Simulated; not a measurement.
Working through vertical energies of changing the electron count of C3H7Al, SMILES [CH3][Al]1[CH2][CH2]1

With the program, Python API.

Typed at the interpreter:
```pycon
>>> import dft as az
>>> from ase import Atoms
>>> def single_point(molecule, charge=0, unpaired=0):
...     calc = (
...         molecule.calculation()
...         .basis(gaussian="def2-SVPD")
...         .functional("pbe")
...     )
...     if charge:
...         calc = calc.charge(charge)
...     if unpaired:
...         calc = calc.spin("collinear", total=unpaired)
...     report = calc.run(threads=1).report
...     if report["published_state_doubts"]:
...         print("  doubts:", report["published_state_doubts"])
...     return report["free_energy_ev"]
...
>>> atoms = Atoms(["C", "Al", "C", "C", "H", "H", "H", "H", "H", "H", "H"], positions=[
...     (-1.1768, 1.7241, -0.6912),
...     (0.0872, 0.4147, -0.0683),
...     (0.5927, -1.0249, 1.1718),
...     (1.0815, -1.3225, -0.2611),
...     (-0.8708, 2.1995, -1.6771),
...     (-1.327, 2.5872, 0.0551),
...     (-2.1821, 1.2828, -0.8555),
...     (-0.1506, -1.6551, 1.5686),
...     (1.5023, -0.8028, 1.8817),
...     (0.4171, -2.156, -0.6836),
...     (2.0918, -1.3041, -0.4197),
... ])
>>> mol = az.Crystal.molecule_from_ase(atoms)
>>> # total-energy differences at one geometry
>>> parent = single_point(mol, 0, 0)

>>> cation = single_point(mol, 1, 1)
>>> print(f"E(N)   = {parent:.5f} eV")
E(N)   = -9807.48073 eV
>>> print(f"E(N-1) = {cation:.5f} eV  (1 unpaired)")
E(N-1) = -9800.47035 eV  (1 unpaired)
>>> print(f"vertical ionisation energy {cation - parent:.3f} eV")
vertical ionisation energy 7.010 eV
>>> anion = single_point(mol, -1, 1)
>>> print(f"E(N+1) = {anion:.5f} eV  (1 unpaired)")
E(N+1) = -9807.53839 eV  (1 unpaired)
>>> print(f"vertical electron affinity {parent - anion:.3f} eV" + ("" if anion < parent else " (unbound in this basis)"))
vertical electron affinity 0.058 eV
>>> print(f"fundamental gap IP - EA = {cation + anion - 2 * parent:.3f} eV")
fundamental gap IP - EA = 6.953 eV
```

At this unrelaxed geometry removing an electron costs 7.01 eV and adding one releases 0.06 eV.

Notes:
- Total energies depend on the basis set; only differences at equal settings carry meaning.
- The geometry is a force-field or estimated start, not a minimum of this method, and the basis set is short of its limit. All parts are taken at fixed geometry, without zero-point energy. At an unrelaxed start these energies can be a whole eV from those at the minimum, and a small affinity can change sign.
- Timing: 22 s on 1 thread of Arm Neoverse V1, with other jobs on the host, peak memory 0.3 GiB.

(Lines on the test bed's own set-up are left out of the output.)
